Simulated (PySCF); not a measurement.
**B₂GaH₆N: NMR shifts at several levels of theory**

Aim: compute the NMR shifts of B₂GaH₆N (`B[N](B)[GaH2]`) at several levels, and see how far they spread and what each costs.

Computed with PySCF 2.14.0, with density-fitted response routines of our own, on a single molecule in the gas phase. Atoms are numbered from 0 throughout.

## 1. Starting geometry

10 atoms, charge 0, multiplicity 1; geometry from: GFN2-xTB. The atoms were then displaced at random by about 0.01 Å, so the start is not that level's minimum.

Bonds of the start (Å): B0–N1 1.44, N1–B2 1.41, N1–Ga3 1.89, B0–H4 1.20, B0–H5 1.13, B2–H6 1.18, B2–H7 1.20, Ga3–H8 1.61, Ga3–H9 1.56.

## 2. Geometry optimisation at PBE0-D3(BJ)/def2-SVP

Job settings and geometry (Å):

```
{"job": {"xc": "PBE0", "basis": "def2-SVP", "d3": "d3bj", "grid": 1, "shake": 0.01, "kind": "geom"}, "charge": 0, "multiplicity": 1}
B      0.050820    -1.338260     0.810300
N      0.191950    -0.107390     0.084520
B      1.408600     0.553990    -0.163020
Ga    -1.351950     0.721810    -0.630730
H     -1.070660    -1.753720     0.887010
H      0.939970    -1.854460     1.290370
H      1.404340     1.564960    -0.771850
H      2.454640     0.121930     0.234690
H     -2.760840    -0.004350    -0.368340
H     -1.216440     2.074570    -1.394010
```

Launch:

```console
OMP_NUM_THREADS=1 python probes_run.py task.json out
```

The driver reads the jobs from task.json and runs them one after another.

The program printed:

```text
step   0  E = -2032.22142837  max force = 0.032368
step   1  E = -2032.22634089  max force = 0.006864
step   2  E = -2032.22694264  max force = 0.002492
step   3  E = -2032.22712664  max force = 0.001061
step   4  E = -2032.22714395  max force = 0.000698
step   5  E = -2032.22716487  max force = 0.000306
step   6  E = -2032.22717795  max force = 0.000277
optimisation converged
```

It took 18 s on 1 thread of Intel Xeon 6975P-C, shared host; peak memory 0.44 GiB.

Relaxation path:

| step | energy from step 0 (eV) | largest force component (eV/Å) |
| --- | --- | --- |
| 0 | 0.0000 | 1.6644 |
| 1 | -0.1337 | 0.3530 |
| 2 | -0.1501 | 0.1281 |
| 3 | -0.1551 | 0.0546 |
| 4 | -0.1555 | 0.0359 |
| 5 | -0.1561 | 0.0157 |
| 6 | -0.1565 | 0.0142 |

Distances of close pairs at the start and the end, largest changes first:

| bond | before (Å) | after (Å) | change (Å) |
| --- | --- | --- | --- |
| B0–H5 | 1.135 | 1.210 | +0.075 |
| Ga3–H8 | 1.607 | 1.562 | -0.045 |
| B2–H6 | 1.180 | 1.213 | +0.033 |
| N1–B2 | 1.407 | 1.429 | +0.023 |
| B0–H4 | 1.198 | 1.213 | +0.015 |
| B2–H7 | 1.200 | 1.210 | +0.011 |
| B0–N1 | 1.436 | 1.430 | -0.006 |
| N1–Ga3 | 1.893 | 1.889 | -0.004 |

The next job starts from the end point, and lists it.

| at the end point | value |
| --- | --- |
| point group (found at 0.08 Å tolerance) | C2 |
| rotational constants (GHz, main isotopes) | 9.755, 3.229, 2.427 |
| dipole moment (D) | 1.47 |

## 3. Nuclear shieldings: HF/pcSseg-2

Job settings and geometry (Å):

```
{"job": {"kind": "nmr", "xc": "HF", "basis": "pcSseg-2", "pop": false}, "charge": 0, "multiplicity": 1}
B      0.056164    -1.292076     0.796299
N      0.142193    -0.066737     0.064995
B      1.392791     0.602637    -0.111811
Ga    -1.422680     0.677867    -0.685557
H     -1.016769    -1.844826     0.917348
H      1.050503    -1.770253     1.292687
H      1.434346     1.646276    -0.728680
H      2.403998     0.125321     0.351040
H     -2.725193    -0.173698    -0.551932
H     -1.263840     2.075821    -1.362612
```

With the program's defaults for keys left out, this is: GIAO HF/pcSseg-2 NMR shielding, non-relativistic, gas phase.

The program printed:

```text
final grid: 78936 points
cycle   1  E = -2030.5908841569  dE = -4.570e-01  |g| = 6.581e-01  |ddm| = 2.019e+00
cycle   2  E = -2030.6454403654  dE = -5.456e-02  |g| = 4.816e-01  |ddm| = 5.292e-01
cycle   3  E = -2030.6620420568  dE = -1.660e-02  |g| = 7.448e-02  |ddm| = 1.557e-01
cycle   4  E = -2030.6635763591  dE = -1.534e-03  |g| = 1.317e-02  |ddm| = 1.082e-01
cycle   5  E = -2030.6636337361  dE = -5.738e-05  |g| = 6.182e-03  |ddm| = 1.794e-02
cycle   6  E = -2030.6636425735  dE = -8.837e-06  |g| = 8.095e-04  |ddm| = 4.336e-03
cycle   7  E = -2030.6636430528  dE = -4.792e-07  |g| = 2.111e-04  |ddm| = 1.877e-03
cycle   8  E = -2030.6636430806  dE = -2.788e-08  |g| = 5.310e-05  |ddm| = 3.917e-04
cycle   9  E = -2030.6636430830  dE = -2.373e-09  |g| = 1.625e-05  |ddm| = 9.416e-05
cycle  10  E = -2030.6636430832  dE = -1.942e-10  |g| = 4.302e-06  |ddm| = 2.817e-05
converged SCF energy = -2030.6636430832

GIAO shielding tensors (ppm)
atom      isotropic    diamagn.    paramagn.     s11        s22        s33       span
  0 B       58.111     190.955    -132.843     25.096     39.337    109.901     84.805
  1 N       59.523     329.166    -269.643    -79.807    -59.911    318.287    398.094
  2 B       58.121     190.943    -132.822     25.120     39.335    109.908     84.788
  3 Ga    1485.199    2638.419   -1153.219   1380.752   1427.959   1646.887    266.135
  4 H       26.132      30.150      -4.019     24.191     25.110     29.094      4.903
  5 H       26.070      29.300      -3.230     25.103     25.819     27.287      2.184
  6 H       26.130      30.141      -4.011     24.192     25.112     29.086      4.894
  7 H       26.067      29.294      -3.227     25.104     25.814     27.284      2.180
  8 H       26.462      28.933      -2.471     21.124     21.647     36.616     15.492
  9 H       26.468      28.941      -2.473     21.124     21.650     36.630     15.506
```

Wall time 12 s (1 thread of Intel Xeon 6975P-C, shared host); peak memory 0.96 GiB.

Shifts follow as δ = σ(reference) − σ, with reference shieldings (ppm) from runs at the same level and on the same kind of geometry: 1H TMS 31.68, 15N NH3 260.7, 11B BF3·OEt2 114.5, 71Ga GaH4- 1831. The references are single molecules in the gas phase, so shifts against H2O, NH3, PH3, H3PO4 or CFCl3 are not on the usual liquid scales and can be off by tens of ppm. Shifts against hydride references such as AlH4− lie on their own scale. Atoms listed in one row are averaged.

| atoms | environment | σ (ppm) | δ (ppm) |
| --- | --- | --- | --- |
| H4, H5, H6, H7 | hydrogen on a boron bonded to N | 26.10 | 5.58 |
| H8, H9 | hydrogen on a Ga bonded to N | 26.47 | 5.22 |
| B0, B2 | boron bonded to N, 2 H | 58.1 | 56.4 |
| N1 | nitrogen bonded to 2 B, Ga | 59.5 | 201.2 |
| Ga3 | Ga bonded to N, 2 H | 1485 | 345 |

## 4. NMR shieldings: LDA/pcSseg-2

Same as in step 3 but for these lines:

```diff
@@ -1,2 +1,2 @@
-{"job": {"kind": "nmr", "xc": "HF", "basis": "pcSseg-2", "pop": false}, "charge": 0, "multiplicity": 1}
+{"job": {"kind": "nmr", "xc": "LDA", "basis": "pcSseg-2", "pop": false}, "charge": 0, "multiplicity": 1}
 B      0.056164    -1.292076     0.796299
```

Method: GIAO LDA/pcSseg-2 NMR shielding, non-relativistic, gas phase.

The program printed:

```text
coarse grid: 37728 points
cycle   1  E = -2028.7740680970  dE = -4.883e-01  |g| = 1.623e+00  |ddm| = 2.339e+00
cycle   2  E = -2028.1204351861  dE =  6.536e-01  |g| = 2.850e+00  |ddm| = 1.490e+00
cycle   3  E = -2028.9103948834  dE = -7.900e-01  |g| = 4.667e-01  |ddm| = 1.251e+00
cycle   4  E = -2028.9513364333  dE = -4.094e-02  |g| = 2.210e-01  |ddm| = 3.254e-01
cycle   5  E = -2028.9597088749  dE = -8.372e-03  |g| = 3.577e-02  |ddm| = 1.200e-01
cycle   6  E = -2028.9600293206  dE = -3.204e-04  |g| = 7.161e-03  |ddm| = 4.009e-02
cycle   7  E = -2028.9600440559  dE = -1.474e-05  |g| = 1.530e-03  |ddm| = 8.351e-03
cycle   8  E = -2028.9600446860  dE = -6.301e-07  |g| = 2.446e-04  |ddm| = 1.806e-03
final grid: 78936 points
cycle   9  E = -2028.9600651372  dE = -3.249e-08  |g| = 2.261e-04  |ddm| = 1.425e-03
cycle  10  E = -2028.9600651276  dE =  9.633e-09  |g| = 2.994e-04  |ddm| = 5.743e-04
cycle  11  E = -2028.9600651522  dE = -2.459e-08  |g| = 1.357e-04  |ddm| = 3.076e-04
cycle  12  E = -2028.9600651558  dE = -3.686e-09  |g| = 1.613e-05  |ddm| = 6.580e-05
cycle  13  E = -2028.9600651559  dE = -3.638e-11  |g| = 2.468e-06  |ddm| = 7.368e-06
converged SCF energy = -2028.9600651559

GIAO shielding tensors (ppm)
atom      isotropic    diamagn.    paramagn.     s11        s22        s33       span
  0 B       23.539     192.856    -169.317    -35.221     12.866     92.972    128.193
  1 N      -17.345     318.595    -335.940   -168.026   -162.451    278.441    446.468
  2 B       23.550     192.845    -169.295    -35.217     12.876     92.991    128.208
  3 Ga    1056.733    2639.075   -1582.342    796.464   1118.779   1254.956    458.493
  4 H       24.189      29.487      -5.298     20.800     24.271     27.497      6.696
  5 H       24.296      28.904      -4.608     21.998     25.185     25.705      3.708
  6 H       24.188      29.480      -5.292     20.796     24.274     27.493      6.696
  7 H       24.294      28.896      -4.603     22.000     25.179     25.702      3.702
  8 H       23.976      27.344      -3.369     18.870     19.365     33.693     14.824
  9 H       23.981      27.352      -3.371     18.870     19.365     33.708     14.838
```

Wall time 22 s (1 thread of Intel Xeon 6975P-C, shared host); peak memory 0.88 GiB.

In short: δ B0 67.4, N1 284.0, Ga3 604, H8 6.79, H4 6.53 ppm (means over like atoms).

## 5. NMR shieldings: PBE/pcSseg-2

Same as in step 4 but for these lines:

```diff
@@ -1,2 +1,2 @@
-{"job": {"kind": "nmr", "xc": "LDA", "basis": "pcSseg-2", "pop": false}, "charge": 0, "multiplicity": 1}
+{"job": {"kind": "nmr", "xc": "PBE", "basis": "pcSseg-2", "pop": false}, "charge": 0, "multiplicity": 1}
 B      0.056164    -1.292076     0.796299
```

Level: GIAO PBE/pcSseg-2 NMR shielding, non-relativistic, gas phase.

The program printed:

```text
coarse grid: 37728 points
cycle   1  E = -2032.4002681336  dE = -4.891e-01  |g| = 1.522e+00  |ddm| = 2.141e+00
cycle   2  E = -2031.8222705069  dE =  5.780e-01  |g| = 2.666e+00  |ddm| = 1.448e+00
cycle   3  E = -2032.5343767985  dE = -7.121e-01  |g| = 4.114e-01  |ddm| = 1.179e+00
cycle   4  E = -2032.5658739314  dE = -3.150e-02  |g| = 2.100e-01  |ddm| = 3.047e-01
cycle   5  E = -2032.5736515233  dE = -7.778e-03  |g| = 2.691e-02  |ddm| = 1.077e-01
cycle   6  E = -2032.5738296977  dE = -1.782e-04  |g| = 6.605e-03  |ddm| = 3.029e-02
cycle   7  E = -2032.5738422980  dE = -1.260e-05  |g| = 1.140e-03  |ddm| = 7.533e-03
cycle   8  E = -2032.5738426995  dE = -4.015e-07  |g| = 1.874e-04  |ddm| = 1.402e-03
final grid: 78936 points
cycle   9  E = -2032.5738684831  dE = -3.254e-08  |g| = 2.639e-04  |ddm| = 1.481e-03
cycle  10  E = -2032.5738684649  dE =  1.826e-08  |g| = 4.908e-04  |ddm| = 3.026e-04
cycle  11  E = -2032.5738684909  dE = -2.601e-08  |g| = 6.059e-05  |ddm| = 1.873e-04
cycle  12  E = -2032.5738684917  dE = -8.681e-10  |g| = 2.302e-05  |ddm| = 4.810e-05
converged SCF energy = -2032.5738684917

GIAO shielding tensors (ppm)
atom      isotropic    diamagn.    paramagn.     s11        s22        s33       span
  0 B       31.658     192.830    -161.172    -18.057     18.117     94.916    112.973
  1 N       -0.025     317.359    -317.384   -139.280   -138.605    277.809    417.089
  2 B       31.669     192.821    -161.152    -18.051     18.125     94.932    112.982
  3 Ga    1161.665    2639.589   -1477.924    960.765   1183.890   1340.341    379.576
  4 H       24.876      29.859      -4.983     21.825     24.793     28.010      6.185
  5 H       24.954      29.279      -4.325     23.033     25.677     26.153      3.120
  6 H       24.874      29.852      -4.977     21.823     24.795     28.006      6.183
  7 H       24.952      29.272      -4.320     23.035     25.671     26.149      3.114
  8 H       24.828      28.187      -3.359     19.732     20.155     34.597     14.865
  9 H       24.833      28.194      -3.361     19.732     20.155     34.611     14.879
```

Run time: 25 s. Hardware: 1 thread of Intel Xeon 6975P-C, shared host; peak memory 0.86 GiB.

Key values: δ B0 61.0, N1 261.1, Ga3 515, H8 6.35, H4 6.26 ppm (means over like atoms).

## 6. NMR shieldings: BLYP/pcSseg-2

Same as in step 5 but for these lines:

```diff
@@ -1,2 +1,2 @@
-{"job": {"kind": "nmr", "xc": "PBE", "basis": "pcSseg-2", "pop": false}, "charge": 0, "multiplicity": 1}
+{"job": {"kind": "nmr", "xc": "BLYP", "basis": "pcSseg-2", "pop": false}, "charge": 0, "multiplicity": 1}
 B      0.056164    -1.292076     0.796299
```

Level: GIAO BLYP/pcSseg-2 NMR shielding, non-relativistic, gas phase.

The program printed:

```text
coarse grid: 37728 points
cycle   1  E = -2032.8668857880  dE = -4.755e-01  |g| = 1.570e+00  |ddm| = 2.124e+00
cycle   2  E = -2032.1478416035  dE =  7.190e-01  |g| = 2.832e+00  |ddm| = 1.560e+00
cycle   3  E = -2033.0056485304  dE = -8.578e-01  |g| = 4.729e-01  |ddm| = 1.307e+00
cycle   4  E = -2033.0502885038  dE = -4.464e-02  |g| = 2.143e-01  |ddm| = 3.401e-01
cycle   5  E = -2033.0578759957  dE = -7.587e-03  |g| = 3.616e-02  |ddm| = 1.170e-01
cycle   6  E = -2033.0582266166  dE = -3.506e-04  |g| = 8.048e-03  |ddm| = 4.075e-02
cycle   7  E = -2033.0582443974  dE = -1.778e-05  |g| = 1.313e-03  |ddm| = 9.157e-03
cycle   8  E = -2033.0582449529  dE = -5.555e-07  |g| = 1.850e-04  |ddm| = 1.619e-03
final grid: 78936 points
cycle   9  E = -2033.0582663720  dE = -2.848e-08  |g| = 2.771e-04  |ddm| = 1.437e-03
cycle  10  E = -2033.0582663467  dE =  2.531e-08  |g| = 5.430e-04  |ddm| = 3.514e-04
cycle  11  E = -2033.0582663811  dE = -3.444e-08  |g| = 6.756e-05  |ddm| = 2.180e-04
cycle  12  E = -2033.0582663821  dE = -1.002e-09  |g| = 2.599e-05  |ddm| = 5.024e-05
cycle  13  E = -2033.0582663822  dE = -1.201e-10  |g| = 2.040e-06  |ddm| = 1.533e-05
converged SCF energy = -2033.0582663822

GIAO shielding tensors (ppm)
atom      isotropic    diamagn.    paramagn.     s11        s22        s33       span
  0 B       31.068     190.875    -159.807    -16.197     16.875     92.527    108.725
  1 N       -7.315     317.185    -324.500   -150.954   -143.748    272.758    423.712
  2 B       31.079     190.865    -159.786    -16.189     16.882     92.543    108.732
  3 Ga    1144.092    2638.774   -1494.682    943.757   1178.504   1310.015    366.257
  4 H       25.262      30.086      -4.824     22.307     25.121     28.358      6.051
  5 H       25.320      29.474      -4.154     23.463     25.950     26.546      3.083
  6 H       25.260      30.079      -4.818     22.305     25.123     28.353      6.048
  7 H       25.317      29.466      -4.149     23.465     25.945     26.542      3.077
  8 H       25.039      28.204      -3.165     19.963     20.393     34.761     14.798
  9 H       25.044      28.211      -3.167     19.964     20.393     34.775     14.812
```

It took 26 s on 1 thread of Intel Xeon 6975P-C, shared host; peak memory 0.86 GiB.

Key values: δ B0 60.0, N1 264.9, Ga3 516, H8 6.33, H4 6.09 ppm (means over like atoms).

## 7. Shielding tensors: BP86/pcSseg-2

Same as in step 6 but for these lines:

```diff
@@ -1,2 +1,2 @@
-{"job": {"kind": "nmr", "xc": "BLYP", "basis": "pcSseg-2", "pop": false}, "charge": 0, "multiplicity": 1}
+{"job": {"kind": "nmr", "xc": "BP86", "basis": "pcSseg-2", "pop": false}, "charge": 0, "multiplicity": 1}
 B      0.056164    -1.292076     0.796299
```

With the program's defaults for keys left out, this is: GIAO BP86/pcSseg-2 NMR shielding, non-relativistic, gas phase.

The program printed:

```text
coarse grid: 37728 points
cycle   1  E = -2033.1191989152  dE = -4.858e-01  |g| = 1.520e+00  |ddm| = 2.120e+00
cycle   2  E = -2032.5330499178  dE =  5.861e-01  |g| = 2.676e+00  |ddm| = 1.433e+00
cycle   3  E = -2033.2533521815  dE = -7.203e-01  |g| = 4.091e-01  |ddm| = 1.175e+00
cycle   4  E = -2033.2846237847  dE = -3.127e-02  |g| = 2.104e-01  |ddm| = 3.054e-01
cycle   5  E = -2033.2923786447  dE = -7.755e-03  |g| = 2.727e-02  |ddm| = 1.046e-01
cycle   6  E = -2033.2925627924  dE = -1.841e-04  |g| = 6.734e-03  |ddm| = 3.062e-02
cycle   7  E = -2033.2925758050  dE = -1.301e-05  |g| = 1.114e-03  |ddm| = 7.606e-03
cycle   8  E = -2033.2925761744  dE = -3.693e-07  |g| = 1.855e-04  |ddm| = 1.295e-03
final grid: 78936 points
cycle   9  E = -2033.2926009332  dE = -2.954e-08  |g| = 2.689e-04  |ddm| = 1.415e-03
cycle  10  E = -2033.2926009065  dE =  2.667e-08  |g| = 5.261e-04  |ddm| = 3.479e-04
cycle  11  E = -2033.2926009426  dE = -3.610e-08  |g| = 6.597e-05  |ddm| = 2.197e-04
cycle  12  E = -2033.2926009436  dE = -9.904e-10  |g| = 2.440e-05  |ddm| = 4.957e-05
converged SCF energy = -2033.2926009436

GIAO shielding tensors (ppm)
atom      isotropic    diamagn.    paramagn.     s11        s22        s33       span
  0 B       33.194     192.693    -159.498    -15.103     19.705     94.982    110.085
  1 N        0.987     317.908    -316.921   -137.749   -135.942    276.653    414.402
  2 B       33.205     192.682    -159.477    -15.096     19.713     94.997    110.093
  3 Ga    1147.902    2639.552   -1491.650    945.045   1178.267   1320.395    375.350
  4 H       24.978      29.911      -4.933     22.002     24.857     28.074      6.072
  5 H       25.051      29.271      -4.220     23.184     25.730     26.238      3.053
  6 H       24.976      29.903      -4.927     22.000     24.859     28.070      6.069
  7 H       25.048      29.264      -4.215     23.186     25.725     26.234      3.048
  8 H       24.816      28.130      -3.314     19.722     20.160     34.565     14.844
  9 H       24.820      28.137      -3.316     19.722     20.160     34.580     14.857
```

It took 24 s on 1 thread of Intel Xeon 6975P-C, shared host; peak memory 0.86 GiB.

Key values: δ B0 60.1, N1 258.2, Ga3 517, H8 6.42, H4 6.22 ppm (means over like atoms).

## 8. Nuclear shieldings: OPBE/pcSseg-2

Same as in step 7 but for these lines:

```diff
@@ -1,2 +1,2 @@
-{"job": {"kind": "nmr", "xc": "BP86", "basis": "pcSseg-2", "pop": false}, "charge": 0, "multiplicity": 1}
+{"job": {"kind": "nmr", "xc": "OPBE", "basis": "pcSseg-2", "pop": false}, "charge": 0, "multiplicity": 1}
 B      0.056164    -1.292076     0.796299
```

Level: GIAO OPBE/pcSseg-2 NMR shielding, non-relativistic, gas phase.

The program printed:

```text
coarse grid: 37728 points
cycle   1  E = -2033.3877199623  dE = -5.575e-01  |g| = 1.131e+00  |ddm| = 2.164e+00
cycle   2  E = -2033.0743622364  dE =  3.134e-01  |g| = 1.900e+00  |ddm| = 1.187e+00
cycle   3  E = -2033.4772197192  dE = -4.029e-01  |g| = 2.850e-01  |ddm| = 9.108e-01
cycle   4  E = -2033.4900204114  dE = -1.280e-02  |g| = 1.849e-01  |ddm| = 2.297e-01
cycle   5  E = -2033.4961154040  dE = -6.095e-03  |g| = 1.242e-02  |ddm| = 8.969e-02
cycle   6  E = -2033.4961438260  dE = -2.842e-05  |g| = 2.611e-03  |ddm| = 1.209e-02
cycle   7  E = -2033.4961455117  dE = -1.686e-06  |g| = 4.805e-04  |ddm| = 3.095e-03
final grid: 78936 points
cycle   8  E = -2033.4961882237  dE = -3.868e-08  |g| = 7.892e-04  |ddm| = 2.222e-03
cycle   9  E = -2033.4961880621  dE =  1.616e-07  |g| = 1.478e-03  |ddm| = 9.107e-04
cycle  10  E = -2033.4961882895  dE = -2.274e-07  |g| = 1.328e-04  |ddm| = 5.626e-04
cycle  11  E = -2033.4961882932  dE = -3.673e-09  |g| = 4.157e-05  |ddm| = 8.783e-05
cycle  12  E = -2033.4961882936  dE = -3.997e-10  |g| = 6.968e-06  |ddm| = 3.285e-05
converged SCF energy = -2033.4961882936

GIAO shielding tensors (ppm)
atom      isotropic    diamagn.    paramagn.     s11        s22        s33       span
  0 B       40.540     195.754    -155.214     -4.838     25.904    100.553    105.391
  1 N       29.688     318.232    -288.544   -103.839    -91.110    284.014    387.852
  2 B       40.549     195.744    -155.195     -4.831     25.911    100.566    105.398
  3 Ga    1254.815    2642.921   -1388.106   1091.451   1229.452   1443.543    352.092
  4 H       24.959      29.935      -4.976     22.084     24.810     27.983      5.899
  5 H       25.019      29.420      -4.401     23.311     25.704     26.042      2.731
  6 H       24.957      29.926      -4.968     22.082     24.813     27.978      5.896
  7 H       25.017      29.412      -4.395     23.313     25.699     26.039      2.726
  8 H       25.228      28.856      -3.629     20.160     20.435     35.087     14.927
  9 H       25.232      28.864      -3.631     20.161     20.434     35.101     14.940
```

Run time: 24 s. Hardware: 1 thread of Intel Xeon 6975P-C, shared host; peak memory 0.86 GiB.

Key values: δ B0 57.2, N1 233.1, Ga3 440, H4 6.21, H8 5.97 ppm (means over like atoms).

## 9. NMR shieldings: KT2/pcSseg-2

Same as in step 8 but for these lines:

```diff
@@ -1,2 +1,2 @@
-{"job": {"kind": "nmr", "xc": "OPBE", "basis": "pcSseg-2", "pop": false}, "charge": 0, "multiplicity": 1}
+{"job": {"kind": "nmr", "xc": "KT2", "basis": "pcSseg-2", "pop": false}, "charge": 0, "multiplicity": 1}
 B      0.056164    -1.292076     0.796299
```

With the program's defaults for keys left out, this is: GIAO KT2/pcSseg-2 NMR shielding, non-relativistic, gas phase.

The program printed:

```text
coarse grid: 37728 points
cycle   1  E = -2043.0104477431  dE = -5.182e-01  |g| = 8.324e-01  |ddm| = 2.248e+00
cycle   2  E = -2042.6617669005  dE =  3.487e-01  |g| = 1.584e+00  |ddm| = 1.151e+00
cycle   3  E = -2043.0824255588  dE = -4.207e-01  |g| = 2.544e-01  |ddm| = 9.176e-01
cycle   4  E = -2043.0948965799  dE = -1.247e-02  |g| = 1.594e-01  |ddm| = 2.171e-01
cycle   5  E = -2043.0986588106  dE = -3.762e-03  |g| = 1.382e-02  |ddm| = 7.080e-02
cycle   6  E = -2043.0986915456  dE = -3.274e-05  |g| = 3.376e-03  |ddm| = 1.396e-02
cycle   7  E = -2043.0986944571  dE = -2.912e-06  |g| = 5.806e-04  |ddm| = 4.160e-03
final grid: 78936 points
cycle   8  E = -2043.0987113486  dE =  1.294e-07  |g| = 1.174e-03  |ddm| = 1.678e-03
cycle   9  E = -2043.0987104403  dE =  9.083e-07  |g| = 2.556e-03  |ddm| = 1.925e-03
cycle  10  E = -2043.0987115885  dE = -1.148e-06  |g| = 2.424e-04  |ddm| = 1.248e-03
cycle  11  E = -2043.0987115996  dE = -1.108e-08  |g| = 6.312e-05  |ddm| = 1.591e-04
cycle  12  E = -2043.0987116004  dE = -7.531e-10  |g| = 4.705e-06  |ddm| = 4.098e-05
converged SCF energy = -2043.0987116004

GIAO shielding tensors (ppm)
atom      isotropic    diamagn.    paramagn.     s11        s22        s33       span
  0 B       41.875     192.930    -151.055     -3.237     31.031     97.830    101.067
  1 N        7.305     313.568    -306.263   -129.173   -125.966    277.055    406.229
  2 B       41.884     192.922    -151.038     -3.231     31.036     97.847    101.077
  3 Ga    1224.225    2644.347   -1420.122   1029.191   1244.605   1398.879    369.688
  4 H       25.096      29.566      -4.471     22.548     24.710     28.028      5.480
  5 H       25.205      28.781      -3.577     23.720     25.679     26.215      2.495
  6 H       25.094      29.557      -4.463     22.546     24.712     28.023      5.477
  7 H       25.202      28.776      -3.574     23.721     25.673     26.211      2.490
  8 H       24.907      28.220      -3.313     19.902     20.222     34.596     14.693
  9 H       24.912      28.228      -3.316     19.903     20.222     34.610     14.707
```

Run time: 25 s. Hardware: 1 thread of Intel Xeon 6975P-C, shared host; peak memory 0.86 GiB.

Key values: δ B0 56.4, N1 252.8, Ga3 495, H8 6.27, H4 6.03 ppm (means over like atoms).

(Part 1 of 2 ends here.)
